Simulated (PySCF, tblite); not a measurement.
**C₄H₈B₂O: geometry, infrared bands and NMR shifts**

Wanted: the infrared bands and NMR shifts of C₄H₈B₂O (`BOBCC#CC`), by calculation.

Computed with tblite 0.8.0 and PySCF 2.14.0, with density-fitted response routines of our own, on a single molecule in the gas phase. Atoms count from 0, in the outputs and in this text.

### 1 The starting structure

15 atoms, charge 0, multiplicity 1; geometry from: force field or distance geometry start.

Bonds of the start (Å): B0–O1 1.45, O1–B2 1.48, B2–C3 1.59, C3–C4 1.46, C4–C5 1.21, C5–C6 1.49, B0–H7 1.18, B0–H8 1.18, B2–H9 1.20, C3–H10 1.12, C3–H11 1.13, C6–H12 1.13, C6–H13 1.12, C6–H14 1.10.

### 2 Relaxing the molecule with GFN2-xTB

What the job is given:

```
{"job": {"kind": "relax", "xc": "GFN2-xTB", "basis": "xTB"}, "charge": 0, "multiplicity": 1}
B     -3.652300     0.089200     0.375700
O     -2.320800     0.230500     0.924800
B     -1.318300     0.258500    -0.162100
C     -0.280000    -0.932900    -0.340300
C      1.062100    -0.351600    -0.334900
C      2.176300     0.123300    -0.367000
C      3.553300     0.685500    -0.381600
H     -4.142000    -0.971700     0.206700
H     -4.082000     0.975500    -0.279200
H     -1.796500     0.636600    -1.201300
H     -0.455300    -1.447700    -1.321100
H     -0.414600    -1.674100     0.501600
H      4.250900    -0.013800     0.158800
H      3.946200     0.743200    -1.433000
H      3.468500     1.657400     0.125300
```

On the command line:

```console
> OMP_NUM_THREADS=1 python probes_run.py task.json out
```

This one command runs all jobs of the session in turn.

Output:

```text
step      E/eV     max force
  0    -520.52681    3.680
  1    -520.95410    2.304
  2    -520.73067    7.913
  3    -521.32064    0.984
  4    -521.38632    0.670
  5    -521.49494    0.679
  6    -521.52279    0.840
  7    -521.57356    0.973
  8    -521.62966    0.789
  9    -521.66998    0.632
 10    -521.74234    0.636
 11    -521.82794    1.007
 12    -521.91958    0.935
 13    -521.98590    0.556
 14    -522.03114    0.496
 15    -522.05565    0.602
 16    -522.07697    0.385
 17    -522.08849    0.265
 18    -522.10371    0.242
 19    -522.11031    0.253
 20    -522.11509    0.187
 21    -522.11807    0.130
 22    -522.12093    0.125
 23    -522.12347    0.131
 24    -522.12583    0.128
 25    -522.12807    0.133
 26    -522.13052    0.125
 27    -522.13343    0.143
 28    -522.13753    0.212
 29    -522.14498    0.280
 30    -522.16009    0.383
 31    -522.17350    0.451
 32    -522.19204    0.389
 33    -522.21290    0.609
 34    -522.24158    0.543
 35    -522.27220    0.419
 36    -522.30370    0.503
 37    -522.30528    0.884
 38    -522.34741    0.440
 39    -522.38032    0.391
 40    -522.44559    0.501
 41    -522.47462    0.491
 42    -522.50363    0.520
 43    -522.52413    0.702
 44    -522.53963    0.357
 45    -522.55238    0.272
 46    -522.56199    0.202
 47    -522.56731    0.187
 48    -522.57348    0.222
 49    -522.58183    0.255
 50    -522.59027    0.209
 51    -522.59606    0.160
 52    -522.59952    0.169
 53    -522.60240    0.150
 54    -522.60527    0.199
 55    -522.60864    0.210
 56    -522.61261    0.181
 57    -522.61638    0.135
 58    -522.61920    0.114
 59    -522.62105    0.127
 60    -522.62254    0.098
 61    -522.62389    0.080
 62    -522.62472    0.057
 63    -522.62521    0.070
 64    -522.62565    0.090
 65    -522.62629    0.071
 66    -522.62713    0.078
 67    -522.62782    0.050
 68    -522.62816    0.035
 69    -522.62834    0.033
 70    -522.62851    0.040
 71    -522.62869    0.036
 72    -522.62883    0.027
 73    -522.62892    0.023
 74    -522.62902    0.027
 75    -522.62913    0.033
 76    -522.62926    0.041
 77    -522.62935    0.030
 78    -522.62941    0.014
 79    -522.62944    0.013
 80    -522.62946    0.015
 81    -522.62949    0.015
 82    -522.62951    0.010
```

The steps of the relaxation: (not every step is listed) (the energy doesn't fall at every step)

```csv
step,energy from step 0 (eV),largest force (eV/Å)
0,0.0000,3.6802
1,-0.4273,2.3039
2,-0.2039,7.9128
3,-0.7938,0.9839
4,-0.8595,0.6705
5,-0.9681,0.6786
6,-0.9960,0.8398
7,-1.0468,0.9728
8,-1.1028,0.7893
14,-1.5043,0.4957
20,-1.5883,0.1872
26,-1.6037,0.1249
32,-1.6652,0.3893
38,-1.8206,0.4397
44,-2.0128,0.3573
50,-2.0635,0.2086
56,-2.0858,0.1814
62,-2.0979,0.0568
68,-2.1014,0.0352
74,-2.1022,0.0267
77,-2.1025,0.0305
78,-2.1026,0.0141
79,-2.1026,0.0125
80,-2.1027,0.0147
81,-2.1027,0.0154
82,-2.1027,0.0099
```

Close pairs (by a distance rule), those that changed most:

```
  bond  before (Å)  after (Å)  change (Å)
 O1–B2       1.479      1.298      -0.181
 B0–O1       1.447      1.296      -0.151
 C5–C6       1.487      1.449      -0.038
C3–H11       1.130      1.094      -0.036
C6–H12       1.126      1.090      -0.036
C6–H13       1.124      1.090      -0.034
C3–H10       1.121      1.096      -0.026
 B2–H9       1.205      1.181      -0.024
```

The end geometry stands in the next job.

### 3 Infrared spectrum with GFN2-xTB

What the job is given:

```
{"job": {"kind": "ir", "xc": "GFN2-xTB", "basis": "xTB"}, "charge": 0, "multiplicity": 1}
B     -3.679946     0.100692     0.414813
O     -2.537219     0.066440    -0.196382
B     -1.384494     0.012521    -0.789889
C     -0.247812    -0.999573    -0.267010
C      1.074403    -0.403779    -0.299875
C      2.155065     0.113617    -0.330491
C      3.465029     0.731502    -0.375866
H     -4.547876    -0.616582     0.060665
H     -3.837218     0.850323     1.312013
H     -1.181030     0.706594    -1.723226
H     -0.235937    -1.884098    -0.913267
H     -0.457483    -1.347254     0.748772
H      4.192911     0.118632     0.156197
H      3.787795     0.841159    -1.411354
H      3.429397     1.717797     0.087333
```

Output:

```text
mode    cm-1     km/mol
  1      -7.4      0.01
  2      18.9      0.01
  3      96.3      0.13
  4     146.0      1.52
  5     201.7      2.02
  6     215.9      3.05
  7     253.8      2.44
  8     299.4      0.05
  9     348.4      0.43
 10     388.0      1.86
 11     422.8      1.30
 12     663.7      4.68
 13     800.4      3.94
 14     829.6     81.25
 15     878.8    111.34
 16     920.6     25.16
 17     950.7     45.46
 18     991.8      5.78
 19    1026.2     11.44
 20    1030.1     10.02
 21    1107.7     51.16
 22    1135.7     67.62
 23    1193.6     11.66
 24    1235.4     74.93
 25    1270.5     42.70
 26    1392.6      1.38
 27    1438.5      4.34
 28    1463.2      4.17
 29    1463.5      3.96
 30    1626.4    314.20
 31    2420.0      1.19
 32    2537.4    238.60
 33    2541.7    112.71
 34    2550.7    173.26
 35    2925.6     37.87
 36    2953.4     47.20
 37    2994.7     32.41
 38    2995.9     32.07
 39    3005.0     41.95
```

The strongest bands and the atoms that carry them (share of the mass-weighted mode):

```csv
cm⁻¹,km/mol,atoms
830,81.2,"H9 31 %, B2 29 %, C3 19 %, H10 11 %"
879,111.3,"H7 36 %, H8 36 %, B0 26 %"
1136,67.6,"H10 29 %, H9 22 %, B2 18 %, H8 12 %"
1235,74.9,"H7 17 %, C3 16 %, H8 16 %, B0 13 %"
1626,314.2,"O1 58 %, B2 21 %, B0 20 %"
2537,238.6,"H9 64 %, H7 22 %"
2542,112.7,"H7 54 %, H9 29 %, H8 12 %"
2551,173.3,"H8 73 %, H7 17 %, B0 10 %"
```

### 4 Shielding tensors: PBE0/pcSseg-1

The job, as its differences from that of step 3:

```diff
@@ -1,2 +1,2 @@
-{"job": {"kind": "ir", "xc": "GFN2-xTB", "basis": "xTB"}, "charge": 0, "multiplicity": 1}
+{"job": {"kind": "nmr", "xc": "PBE0", "basis": "pcSseg-1"}, "charge": 0, "multiplicity": 1}
 B     -3.679946     0.100692     0.414813
```

Method: GIAO PBE0/pcSseg-1 NMR shielding, non-relativistic, gas phase.

Output:

```text
coarse grid: 12568 points
cycle   1  E = -281.6489221837  dE =  8.836e-01  |g| = 6.392e-01  |ddm| = 3.816e+00
cycle   2  E = -281.5694711285  dE =  7.945e-02  |g| = 9.314e-01  |ddm| = 1.226e+00
cycle   3  E = -281.7293203513  dE = -1.598e-01  |g| = 1.268e-01  |ddm| = 6.293e-01
cycle   4  E = -281.7325078588  dE = -3.188e-03  |g| = 2.938e-02  |ddm| = 1.329e-01
cycle   5  E = -281.7327245481  dE = -2.167e-04  |g| = 8.852e-03  |ddm| = 4.042e-02
cycle   6  E = -281.7327327411  dE = -8.193e-06  |g| = 6.806e-03  |ddm| = 1.090e-02
cycle   7  E = -281.7327440696  dE = -1.133e-05  |g| = 4.680e-04  |ddm| = 5.154e-03
cycle   8  E = -281.7327441290  dE = -5.940e-08  |g| = 1.034e-04  |ddm| = 6.224e-04
final grid: 121432 points
cycle   9  E = -281.7849709978  dE = -4.482e-05  |g| = 1.044e-02  |ddm| = 4.243e-02
cycle  10  E = -281.7849511914  dE =  1.981e-05  |g| = 1.525e-02  |ddm| = 1.590e-02
cycle  11  E = -281.7849928725  dE = -4.168e-05  |g| = 1.592e-03  |ddm| = 8.670e-03
cycle  12  E = -281.7849934467  dE = -5.742e-07  |g| = 2.798e-04  |ddm| = 1.507e-03
cycle  13  E = -281.7849934564  dE = -9.717e-09  |g| = 1.884e-04  |ddm| = 3.082e-04
cycle  14  E = -281.7849934640  dE = -7.584e-09  |g| = 6.457e-05  |ddm| = 1.657e-04
cycle  15  E = -281.7849934650  dE = -1.017e-09  |g| = 9.860e-06  |ddm| = 5.300e-05
cycle  16  E = -281.7849934650  dE = -1.933e-11  |g| = 2.396e-06  |ddm| = 1.154e-05
converged SCF energy = -281.7849934650

GIAO shielding tensors (ppm)
atom      isotropic    diamagn.    paramagn.     s11        s22        s33       span
  0 B       60.301     194.218    -133.917     13.175     56.206    111.524     98.349
  1 O       13.110     388.102    -374.992   -117.717     49.363    107.682    225.399
  2 B       59.563     196.128    -136.566     16.997     59.456    102.235     85.239
  3 C      169.936     256.637     -86.701    158.334    169.791    181.683     23.350
  4 C      105.913     263.113    -157.200     19.256     24.503    273.981    254.725
  5 C      105.308     267.468    -162.161     20.015     22.962    272.946    252.931
  6 C      181.940     253.472     -71.532    174.557    174.955    196.307     21.750
  7 H       26.331      28.552      -2.220     25.782     26.385     26.828      1.046
  8 H       26.314      30.423      -4.109     25.757     26.284     26.901      1.144
  9 H       26.159      29.932      -3.773     24.590     24.895     28.993      4.403
 10 H       29.624      29.548       0.076     24.400     28.968     35.505     11.105
 11 H       29.906      32.596      -2.691     25.007     29.559     35.151     10.143
 12 H       29.746      27.632       2.114     24.588     27.969     36.681     12.093
 13 H       29.708      28.162       1.546     24.600     28.032     36.492     11.893
 14 H       29.732      30.631      -0.898     24.597     28.114     36.486     11.889
```

Run time: 22 s. Hardware: 1 thread of Arm Neoverse V2, shared host; peak memory 0.72 GiB.

The references, computed at this level on geometries of the same kind, shield at (ppm): ¹H TMS 31.72, ¹³C TMS 186.9, ¹⁷O H2O 336.1, ¹¹B BF3·OEt2 100.1. Their shielding less the atom's gives the shift. The references are single molecules in the gas phase, so shifts against H2O, NH3 or PH3 are not on the usual liquid scales. Atoms listed in one row are averaged.

| atoms | environment | σ (ppm) | δ (ppm) | δ scaled to CDCl3 |
| --- | --- | --- | --- | --- |
| C5 | alkyne carbon | 105.3 | 81.6 | 77.7 |
| C4 | alkyne carbon | 105.9 | 81.0 | 77.2 |
| C3 | propargylic sp3 CH2 bonded to B | 169.9 | 17.0 | 14.7 |
| C6 | propargylic methyl carbon | 181.9 | 5.0 | 3.0 |
| H9 | hydrogen on a boron bonded to C, O | 26.16 | 5.56 | – |
| H7, H8 | hydrogen on a boron bonded to O | 26.32 | 5.39 | – |
| H12, H13, H14 | hydrogen on a propargylic methyl carbon | 29.73 | 1.99 | 1.98 |
| H10, H11 | hydrogen on a propargylic sp3 CH2 bonded to B | 29.77 | 1.95 | 1.95 |
| B2 | boron bonded to C, O, H | 59.6 | 40.5 | – |
| B0 | boron bonded to O, 2 H | 60.3 | 39.8 | – |
| O1 | oxygen bonded to 2 B | 13.1 | 323.0 | – |

The scaled column applies a straight-line fit of computed shieldings to shifts measured in CDCl3 (root-mean-square error 0.16 ppm for H, 1.9 ppm for C).

Charges from the same density, by scheme (e):

```
atoms  Mulliken    IAO  Hirshfeld  ESP fit
   B0      0.24   0.16       0.19     0.35
   O1     -0.32  -0.30      -0.14    -0.27
   B2      0.43   0.31       0.23     0.47
   C3     -0.40  -0.44      -0.13    -0.34
   C4     -0.10  -0.06      -0.07    -0.19
   C5     -0.30  -0.07      -0.07     0.05
   C6     -0.19  -0.43      -0.10    -0.52
```

Mayer bond orders: B0–O1 1.22, O1–B2 1.19, B2–C3 0.92, C3–C4 1.16, C4–C5 2.61, C5–C6 1.23.

Orbitals, density, ELF and potential are computed afterwards from the orbital file.

Frontier orbitals at PBE0/pcSseg-1, with the share of their density that lies nearest to each atom:

```
orbital  energy (eV)                                   lies on
   HOMO        -6.98                    C4, C5 about 36 % each
   LUMO        -0.66  B0 46 %; H7, H8 about 17 % each; O1 13 %
```

ELF in a plane through or near 7 of the atoms.

Ten even steps from ' ' (0.00) to '@' (1.00):
```
                                                        
                                                        
                                                        
                                                        
            ==**--                      --++..          
          --@@@@%%                      ++%%++          
          ==@@@@@@    ....        ......**@@++..        
          ::%%@@##..====--      ::++++--==**==..        
          ::++--******##++..  ..==##%%##....****::      
        ..======##++++%%**--::++--##**%%..::@@@@@@      
        --**##++%%..--++..%%**%%==--####--@@@@@@@@::    
        ::++++::==**%%==..%%--**++..==--..%%@@@@@@      
          ....  ::**%%####**==----        ++@@@@++      
                ..==++++--**%%##::        ..++--        
                  ....    ##@@%%::                      
                          **@@%%..                      
                          ..==--                        
                                                        
                                                        
                                                        
```
The map spans 14.4 Å across and 9.1 Å up, centred on the molecule. Atoms in the plane (x, y in Å): B0 (3.7, 0.5), C3 (0.3, -1.0), C4 (-1.0, -0.5), C5 (-2.2, -0.1), C6 (-3.5, 0.4), H7 (4.6, -0.2), H14 (-3.5, 1.4).

log10 of the density (e/Å³) in the same plane.

Ten even steps from '0' (-4.0) to '9' (1.8):
```
0000000000000000000000000000
0000000000000000000000000000
0000000000000000000011000000
0000011211000000001122110000
0000123332100000011233221000
0000234543221111122344321000
0001346654333222344555432100
0002356765444334456666543100
0002456766655444567777653210
0012457977766555668777654210
0012456667777666667666764210
0002345556777787655555554210
0001334445666787544434443100
0000123334555676543223332100
0000001123334565431011110000
0000000012223454321000000000
0000000000112333210000000000
0000000000001122100000000000
0000000000000000000000000000
0000000000000000000000000000
```
The map spans 14.4 Å across and 9.1 Å up, centred on the molecule. Atoms in the plane (x, y in Å): B0 (3.7, 0.5), C3 (0.3, -1.0), C4 (-1.0, -0.5), C5 (-2.2, -0.1), C6 (-3.5, 0.4), H7 (4.6, -0.2), H14 (-3.5, 1.4).

On the surface of density 0.002 e/bohr³ the electrostatic potential runs from -0.95 V near C4 to 1.26 V near B0.

### 5 Outcome

| quantity | value |
| --- | --- |
| strongest single infrared mode (GFN2-xTB) | 1626 cm⁻¹, 314 km/mol |
| zero-point energy (GFN2-xTB) | 69.7 kcal/mol |
| ¹³C shifts against TMS (PBE0/pcSseg-1) | 81.6, 81.0, 17.0, 5.0 ppm |
| ¹H shifts against TMS (PBE0/pcSseg-1) | 5.56, 5.39, 1.99, 1.95 ppm |
| ¹¹B shifts against BF3·OEt2 (PBE0/pcSseg-1) | 40.5, 39.8 ppm |
| ¹⁷O shifts against H2O (PBE0/pcSseg-1) | 323.0 ppm |
| surface potential, least and greatest | -0.95 V and 1.26 V |

In words: The optimisation took 82 steps and gained 2.103 eV; among the bonded pairs, O1–B2 changed most, from 1.479 to 1.298 Å. The lowest mode is slightly imaginary (7i cm⁻¹), a soft motion within the noise of the Hessian, so the minimum is not strictly shown. The strongest single mode, at 1626 cm⁻¹, moves mainly O1. GFN2-xTB is a fitted tight-binding method: band positions and strengths are rough. Its intensities can rank the bands wrongly. At PBE0/pcSseg-1, counted by nearest atom on the grid, the HOMO lies on C4, C5 about 36 % each, the LUMO on B0 46 %; H7, H8 about 17 % each.
